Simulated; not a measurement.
**A single-point run on Sr2MgReO6**

The system is Sr2MgReO6, a disordered cell. Wanted, at the geometry given: whether it is a metal or has a gap, how the charge is shared and how far the cell is from equilibrium.

All numbers below are computed with an electronic-structure code (DFT, PBE, no spin polarisation, plane waves, PAW).

### Step 1. Geometry

Cell: a = 5.659 Å, b = 5.027 Å, c = 4.769 Å, α = 105.72°, β = 103.22°, γ = 84.99°. First neighbours, in Å of the first eight atoms: Re1: 3 O at 2.11 to 2.28; O2: 2 O at 1.76 to 1.95, 1 Mg at 2.12, 1 Re at 2.22, 2 Sr at 2.46 to 2.55; O3: 2 O at 1.65 to 1.66; O4: 3 O at 1.86 to 2.36, 1 Mg at 2.12, 1 Re at 2.28, 1 Sr at 2.45; O5: 2 O at 1.66 to 1.87, 1 Mg at 2.12; Mg6: 4 O at 2.12 to 2.23; O7: 3 O at 1.61 to 1.95, 1 Re at 2.11, 1 Mg at 2.23; O8: 3 O at 1.61 to 1.76.

The coordinates stand in the input below.

Its first density is an earlier solution for the same cell, read from a checkpoint.

### Step 2. The run

Input file input.yaml:

```yaml
crystal:
  lattice:
    - [5.591219, -0.156102, -0.861096]
    - [0.441929, 4.924438, -0.909723]
    - [-0.385811, -0.40939, 4.736128]
  atoms:
    - { symbol: Re, position: [0.086269, 0.263229, 0.514988] }
    - { symbol: O, position: [0.481007, 0.163036, 0.563695] }
    - { symbol: O, position: [0.920365, 0.479937, 0.026794] }
    - { symbol: O, position: [0.905063, 0.68871, 0.528803] }
    - { symbol: O, position: [0.056325, 0.763362, 0.248432] }
    - { symbol: Mg, position: [0.70742, 0.95051, 0.271215] }
    - { symbol: O, position: [0.722275, 0.395891, 0.519727] }
    - { symbol: O, position: [0.639372, 0.439732, 0.830616] }
    - { symbol: Sr, position: [0.333717, 0.799364, 0.732514] }
    - { symbol: Sr, position: [0.368258, 0.391888, 0.133131] }
kpoints:
  mp_grid: { grid: [3, 4, 4], shift: [0.5, 0.0, 0.5] }
magnetization:
  spin_polarized: false
scf:
  occupations: { method: fermi_dirac }
  lower_state_search: "off"
  max_iter: 200
hamiltonian:
  pseudopotentials: { kind: paw }
  xc: pbe
basis:
  ecutwfc: 420
  fft_grid_basis: typed
output:
  forces: true
  stress: true
  eigenvalues: true
  populations: true
  elf: true
  write_potential: true
  volumetric_format: npy
  dos:
    e_range: [-12, 8]
    de: 0.05
    projected: { site_lists: { Mg: [Mg], O: [O], Re: [Re], Sr: [Sr] } }
checkpoint:
  read: saved_state
```

What it wrote:

```text
Warning: checkpoint.read: basis.xc_grid differs: saved 1, current 2 (points along each axis for each point of the dense box; where the key is left out runs that use forces, runs that use the stress, dielectric runs by a finite field, finite-displacement phonons, runs of phonons.displacement_patterns under a GGA or a meta-GGA, phonons by method: dfpt, dielectric runs by the response, runs on support functions, runs on PAW files under a meta-GGA or a hybrid on one, runs at kind: all_electron or under a hybrid on a GGA, runs under a text's formulas of a gradient, and runs on PAW files that evaluate rPW86 or Becke's exchange or LYP's correlation can take a finer level, which can go by the root key accuracy; a number is taken as typed: the saved number, typed, holds this deck to the state's level, where the deck is accepted there); the SCF iterates at this deck's level from the saved density; a trajectory continued from that state goes on on another energy surface; basis.xc_grid: 1, typed and accepted, keeps it on the saved one
Warning: RAYON_NUM_THREADS=2 ignored (pool sized by the plan → 2); use --threads N
Engine: dft, x86_64-unknown-linux-gnu
Pseudopotentials: kind: paw
Pseudopotential: Re, paw, valence charge 15, recommended cutoff 420 eV (normal), Re.paw
Pseudopotential: O, paw, valence charge 6, recommended cutoff 420 eV (normal), O.paw
Pseudopotential: Mg, paw, valence charge 10, recommended cutoff 420 eV (normal), Mg.paw
Pseudopotential: Sr, paw, valence charge 10, recommended cutoff 420 eV (normal), Sr.paw
Functional definition: PBE
  parameter kappa = 0.804
  parameter beta = 0.06672455060314922
  exchange = pbe_x(kappa = kappa, mu = beta*pi^2/3)
  correlation = pbe_c(beta = beta)
Crystal: 10 atoms, lattice volume = 127.112 Å³
Basis set: ecut = 420 eV, 2465 PW (Γ), exchange–correlation on 80×72×64 points (8 copies of the dense FFT grid, shifted against one another)
Bands: 51, of which v1, the nominal top of the filled ones, is band 41 counted from 1 (40 counted from 0)
Symmetry: 1 space group operations
Space group: P1 (ITA 1), of the structure as read, at distance tolerance 5.0e-5 Å
k-points: 24 of 48 (time reversal used)
Non-local potential: Re, projectors of the file, l = 0: 3, l = 1: 2, l = 2: 2, l = 3: 1
Non-local potential: O, projectors of the file, l = 0: 2, l = 1: 2, l = 2: 1
Non-local potential: Mg, projectors of the file, l = 0: 3, l = 1: 2, l = 2: 1
Non-local potential: Sr, projectors of the file, l = 0: 3, l = 1: 2, l = 2: 2
PAW form: soft (Blöchl's): semilocal exchange-correlation on the pseudo side does not see the compensation charge
PAW one-centre angular grid: Re, 590 points (default); XC on 64 Gauss nodes
PAW one-centre angular grid: O, 110 points (default); XC on 64 Gauss nodes
PAW one-centre angular grid: Mg, 110 points (default); XC on 64 Gauss nodes
PAW one-centre angular grid: Sr, 110 points (default); XC on 64 Gauss nodes
Initial density: read from a saved state, or passed on in memory by an earlier SCF of this step, an earlier step, the calling program or the single point that the run made first
Initial wavefunctions: pseudopotential atomic-orbital guess
Functional: x = pbe(κ = 0.804, μ = 0.2195149727645171), c = pbe(β = 0.06672455060314922)
iter 1 solved again at ethr=6.65e-6 eV; its pass at ethr=3.10e-3 eV (dr2=5.39e-3 eV) is discarded
SCF iter   1: F=—  HF=-23266.379370 eV  |F-HF|=—  |Δ(HF+E_count)|=         —  Δρ=2.06e-3  dr2=9.44e-4  ethr=6.65e-6  ⟨swp⟩=3.4  Hψ=8531  notcnv=0
preconditioner: auto → LDOS  [metal: Δε(μ)=0.021 eV  Ē_g=11.979 eV  σ=0.100 eV  W_gap=0.05  n_scr=30 (ndim 8)  ℏωp=25.7 eV  f_vac=0.028  D(μ)=7.34/eV (n_scr^D=70)  β→1.0]
SCF iter   2: F=—  HF=-23266.387771 eV  |F-HF|=—  |Δ(HF+E_count)|=   8.40e-3  Δρ=3.78e-4  dr2=1.31e-4  ethr=1.17e-6  ⟨swp⟩=2.0  Hψ=1950  notcnv=0
SCF iter   3: F=—  HF=-23266.387764 eV  |F-HF|=—  |Δ(HF+E_count)|=   6.77e-6  Δρ=2.22e-4  dr2=8.15e-5  ethr=1.62e-7  ⟨swp⟩=2.0  Hψ=2210  notcnv=0
SCF iter   4: F=—  HF=-23266.387712 eV  |F-HF|=—  |Δ(HF+E_count)|=   5.27e-5  Δρ=8.25e-5  dr2=1.10e-5  ethr=1.01e-7  ⟨swp⟩=1.6  Hψ=1240  notcnv=0
SCF iter   5: F=—  HF=-23266.387711 eV  |F-HF|=—  |Δ(HF+E_count)|=   8.28e-7  Δρ=2.92e-5  dr2=1.53e-6  ethr=1.36e-8  ⟨swp⟩=3.0  Hψ=2123  notcnv=0
SCF iter   6: F=—  HF=-23266.387711 eV  |F-HF|=—  |Δ(HF+E_count)|=   1.89e-7  Δρ=7.27e-6  dr2=1.04e-7  ethr=1.88e-9  ⟨swp⟩=2.0  Hψ=1317  notcnv=0
SCF iter   7: F=-23266.387711 eV  HF=-23266.387711 eV  |F-HF|=7.09e-9  |Δ(HF+E_count)|=   1.13e-8  Δρ=2.81e-6  dr2=1.19e-8  ethr=1.23e-10  ⟨swp⟩=10.5  Hψ=9086  notcnv=0
SCF 1 converged in 7 iterations: F = -23266.387711 eV  dr2 = 1.19e-8
SCF converged after 7 iterations
Free energy (F): -23266.387711 eV
Harris-Foulkes:  -23266.387711 eV  (|F-HF|=7.09e-9)
Internal energy: -23266.149328 eV  (E = F + TS)
E sigma→0 (E₀):  -23266.268519 eV
Entropy (-TS):   -0.238383 eV (-23.838 meV/atom)
Fermi energy:    11.487159 eV
--- Per-component energies (eV) ---
  E_band       = -620.588032
  E_kinetic    = 2168.704190
  E_local      = -6064.895004  (includes V_loc(G=0)·N_el)
  E_nonlocal   = 845.229149
  E_hartree    = 2062.227891
  E_xc         = -1224.861720
  E_vxc        = -1234.610482  (∫ρ·V_xc dr)
  E_paw        = -15283.569685  (= ΣΔE_a)
  E_vpaw       = -459.485009  (= ΣTr[D̂ρ^β])
  E_aug_tail   = 0.013469  (compensation charges beyond the density's cutoff)
  E_ewald      = -5768.997618
  E_smearing   = -0.238383  (= −TS)
  E_closure    = -0.000000  (closes the sum)
  Σ components = -23266.387711   (vs F -23266.387711, Δ=0.00e0)
--- Forces (eV/Å), atoms counted from 1 ---
  atom   1  Re    -1.99115858     1.68506680    -0.64453383
  atom   2  O     -6.28458394    -3.95031918    -1.58110524
  atom   3  O     -0.36379752    -1.40381403    -0.46430252
  atom   4  O     -0.02829180    -0.46422892     1.71641251
  atom   5  O      3.24868709     3.95984979    -1.01510753
  atom   6  Mg     1.73136260    -1.23896482     1.80594232
  atom   7  O      3.97002846    -0.70858321    -3.99429064
  atom   8  O      0.99249779     1.78564068     4.88999270
  atom   9  Sr    -0.96735456    -0.23511738    -0.40492701
  atom  10  Sr    -0.30738801     0.57047266    -0.30802779
  max |Σ_I F_I| component: 5.30e-5 eV/Å
--- Stress (GPa, compression-positive) ---
       14.893791      20.329674       3.540039
       20.329674      23.872389      -0.159158
        3.540035      -0.159159      33.961369
  P = ⅓ Tr σ = 24.2425 GPa (242.425 kbar)
--- Band table (eV; the first three rows and the last of 24) ---
  k-point 0: bands = ["-68.1713", "-64.6486", "-31.4556", "-31.4187", "-31.3589", "-30.5490", "-29.9662", "-29.8641", "-23.6187", "-23.2658", "-11.9630", "-9.8888", "-8.2519", "-7.6611", "-6.5955", "-6.5159", "-5.8281", "-5.4682", "-5.3563", "-5.0995", "-4.9840", "-4.1606", "2.7453", "3.2770", "3.6475", "4.3892", "5.4559", "5.6575", "6.0965", "6.2707", "6.9285", "7.4543", "7.6858", "8.7611", "9.0082", "9.5315", "10.2916", "10.5215", "11.0124", "11.2245", "11.5379", "11.8864", "12.0352", "12.4385", "12.6836", "13.7455", "14.0774", "14.5957", "15.0283", "15.5817", "16.1176"]
  k-point 1: bands = ["-68.1713", "-64.6486", "-31.4557", "-31.4187", "-31.3589", "-30.5490", "-29.9659", "-29.8659", "-23.5440", "-23.3397", "-11.9254", "-10.0621", "-8.0099", "-7.6417", "-6.8629", "-6.2804", "-6.0911", "-5.4719", "-5.3580", "-5.1708", "-4.9376", "-3.9645", "2.7596", "3.4303", "3.8648", "4.5713", "5.2870", "5.6253", "5.9167", "6.5501", "6.9675", "7.4353", "7.7786", "8.3255", "8.9745", "9.1875", "10.4924", "10.5991", "10.9837", "11.1259", "11.4849", "11.8528", "11.9501", "12.4044", "13.0137", "13.8139", "14.1955", "14.6354", "15.2609", "15.5862", "15.8019"]
  k-point 2: bands = ["-68.1713", "-64.6486", "-31.4557", "-31.4187", "-31.3589", "-30.5489", "-29.9659", "-29.8658", "-23.5446", "-23.3395", "-11.9009", "-10.0869", "-8.1182", "-7.7187", "-6.6653", "-6.3266", "-5.9094", "-5.4545", "-5.3067", "-5.2264", "-4.9418", "-4.1546", "2.7292", "3.4625", "3.9643", "4.7313", "5.1574", "5.6163", "5.9237", "6.5488", "6.9854", "7.3732", "7.5823", "8.4113", "8.9633", "9.3174", "10.3411", "10.7776", "11.0082", "11.2464", "11.3652", "11.6310", "11.9835", "12.3707", "13.0830", "13.8546", "14.0866", "14.5113", "15.3119", "15.5637", "15.7943"]
  k-point 23: bands = ["-68.1713", "-64.6486", "-31.4557", "-31.4188", "-31.3589", "-30.5495", "-29.9676", "-29.8655", "-23.5268", "-23.3508", "-11.9024", "-10.0665", "-8.3130", "-7.7040", "-6.6139", "-6.3998", "-5.6971", "-5.4302", "-5.3784", "-5.0472", "-4.9341", "-4.3175", "2.7369", "3.6569", "3.7881", "4.7070", "5.1049", "5.7160", "5.9396", "6.4676", "7.1616", "7.4785", "7.7774", "8.5956", "8.6883", "9.1393", "10.1750", "10.5524", "11.1011", "11.2504", "11.5268", "11.7453", "12.1229", "12.5612", "12.8744", "13.5179", "14.0915", "14.8647", "15.2112", "15.4020", "15.9086"]
--- Löwdin populations: 10 sites ---
  site symbol       q [e]
     0     Re     14.9621
     1      O      6.8343
     2      O      6.3726
     3      O      6.6508
     4      O      6.6614
     5     Mg      8.6838
     6      O      6.4314
     7      O      6.3427
     8     Sr      8.3803
     9     Sr      8.3798
  spilling = 0.016060 (of n_electrons = 81.000000)
```

Wall time 11 s (2 threads of an x86-64 CPU, shared host); peak memory 0.57 GiB.

### Step 3. Forces and stress

The largest forces, with each atom's nearest neighbour:

| atom | force (eV/Å) | nearest | distance (Å) | direction |
| --- | --- | --- | --- | --- |
| O2 | 7.590 | O8 | 1.76 | away from it |
| O7 | 5.676 | O8 | 1.61 | away from it |
| O8 | 5.300 | O7 | 1.61 | away from it |
| O5 | 5.222 | O3 | 1.66 | away from it |
| Mg6 | 2.792 | O4 | 2.12 | (others are as near) |
| Re1 | 2.687 | O7 | 2.11 | towards it |
| O4 | 1.778 | O7 | 1.86 | across |
| O3 | 1.523 | O8 | 1.65 | (others are as near) |

Principal stresses (compression positive): -1.67, 33.54, 40.86 GPa; their mean, the pressure, is 24.24 GPa.

### Step 4. Total and projected density of states

States per cell by energy window, from dos.tsv and pdos.tsv (tetrahedra; eV from the Fermi level):

| from | to | total | O p | Re d |
| --- | --- | --- | --- | --- |
| -8.0 | -7.0 | 3.22 | 2.86 | 0.10 |
| -7.0 | -6.0 | 3.46 | 2.98 | 0.13 |
| -6.0 | -5.0 | 4.79 | 4.15 | 0.23 |
| -5.0 | -4.0 | 4.09 | 3.45 | 0.30 |
| -4.0 | -3.0 | 3.37 | 2.80 | 0.28 |
| -3.0 | -2.0 | 5.24 | 4.05 | 0.60 |
| -2.0 | -1.0 | 2.49 | 1.03 | 0.90 |
| -1.0 | 0.0 | 6.79 | 2.18 | 3.21 |
| 0.0 | 1.0 | 6.64 | 3.42 | 1.74 |
| 1.0 | 2.0 | 2.59 | 1.40 | 0.40 |
| 2.0 | 3.0 | 4.00 | 1.40 | 0.63 |
| 3.0 | 4.0 | 3.93 | 0.55 | 0.38 |

### Step 5. Charges

Gathered by element (positive charge: electrons given up):

| element | atoms | Löwdin charge (e) |
| --- | --- | --- |
| Re | 1 | +0.04 |
| O | 6 | -0.83 to -0.34 |
| Mg | 1 | +1.32 |
| Sr | 2 | +1.62 |

Löwdin charges rest on a small set of atomic orbitals that misses 1.6 % of the electrons, so they need not add up to the cell's charge and can differ from Bader's even in sign.

### Step 6. Maps of the fields

Maps in the plane spanned by a and b at height 0.529 along c (axes of the input's cell), one cell: a runs left to right (17 points from zero), b bottom to top (15 points), 85° apart. Near the nuclei they are pseudo-fields.

Valence density. Ten steps from '0' (0.04 e/Å³) to '9' (7.46 e/Å³), finer at the low end (step k begins (100^(k/10) - 1)/99 of the way up):
```
11222222221001111
22223332100012343
42234543100013676
63234543100024899
74223442100024899
64222321001234688
43222211013565455
44443211124798643
67764321125899744
89985333434799745
99996346764466546
89985468985333335
67764458996311124
34433346875310112
22222224543200011
```

ELF. Ten even steps from '0' (0.02) to '9' (0.86):
```
01100001343000111
10002430000014774
61015874000038998
83016886100038966
96004774000016845
95101220002422689
62132100006996247
11246410018988721
56665311006946941
88783136512878943
84483179982389812
87783298798125313
67662388489401234
42111379899500134
21111136897300012
```

Atoms within 0.2 Å of the plane, in fractions of a and b: Re at (0.09, 0.26), O at (0.48, 0.16), O at (0.91, 0.69), O at (0.72, 0.40).

At the density minimum on each short contact:

| contact | length (Å) | minimum at (fraction) | density (e/Å³) | ELF |
| --- | --- | --- | --- | --- |
| O7–O8 | 1.609 | 0.50 | 1.240 | 0.43 |
| Re1–O7 | 2.112 | 0.53 | 0.640 | 0.21 |
| O4–Mg6 | 2.117 | deep in a PAW sphere | – | – |
| Sr10–O7 | 2.390 | 0.53 | 0.326 | 0.12 |

### Step 7. Results

```
                                                 quantity                value
                                            largest force     7.590 eV/Å on O2
                                                 pressure             24.2 GPa
           formation energy (elements from separate runs)         0.39 eV/atom
                                                character                metal
density of states, mean within 0.25 eV of the Fermi level  7.1 per eV per cell
```

What this shows: Forces reach 7.6 eV/Å, so the geometry is far from rest and the levels are not those of the relaxed cell. The pressure of 24.2 GPa says the cell is too small, and unequal principal stresses would change its shape. The atoms are not at rest: the largest force, 7.59 eV/Å, acts on O2. The geometry is far from any minimum; its shortest contact is 1.61 Å. Set against separate runs on the elements (Re hcp, O2 molecule, Mg hcp, Sr fcc), it forms at 0.39 eV per atom, so at this geometry it is not bound against them.

Limits of this run: an odd count of electrons without spin polarisation forces a partly filled band; the k mesh is coarse for a cell without a gap.
